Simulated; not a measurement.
# ThSO: an internal coordinate against the cell, part 4 of 4

A grid of calculations on ThSO (P4/nmm, No. 129; 6 atoms in the cell), to see where the energy is lowest and how it rises around there.

DFT PBE, scalar-relativistic, plane waves, PAW.

### 18 Results

This closing draws on all 4 parts. Changes of volume or cell count from the first structure of part 1.

```
                                      quantity                                                                                  value
                                  relaxed cell              a = 3.978 Å, b = 3.978 Å, c = 6.788 Å, α = 90.00°, β = 90.00°, γ = 90.00°
                          space group (0.01 Å)                                                                       P4/nmm (No. 129)
                                        volume                                                                          17.90 Å³/atom
                                  lowest point                                                        (0.00 Å, 17.900 Å³), 0 meV/atom
                        highest computed point                                    (−0.15 Å, 20.520 Å³), 167 meV/atom above the lowest
                   band gap on the k-mesh (eV)   0.67 at (0.15 Å, 16.778 Å³) to 1.38 at (0.00 Å, 20.520 Å³); 1.13 at the lowest point
               largest force on an atom (eV/Å)  0.00 at (0.00 Å, 17.900 Å³) to 1.64 at (−0.15 Å, 16.778 Å³); 0.00 at the lowest point
                           time for all points                                                      5.9 min on 4 threads, shared host
step 8, run with kspacing 0.3 (against step 7)                                                                                refused
```

**Reading.** The cell shrank by 5.9 % in volume on relaxing. The shape changed too: the edges of the input's cell moved by -0.9, -0.9, -4.1 %. The lowest computed point is at (0.00 Å, 17.900 Å³), which is the relaxed crystal itself. No other kind of well shows on this grid. The highest computed point, (−0.15 Å, 20.520 Å³), lies 167 meV/atom above the lowest. Round the minimum the two coordinates are nearly uncoupled. Spin-orbit coupling is left out, which matters for the bands of Th.

These are semilocal Kohn-Sham gaps, which aren't the measured quantity. Such gaps usually fall short of the measured ones.

Hardware for the timed run behind this: 4 threads of Arm Neoverse V1. The machine was shared with other jobs. The program was a development build.
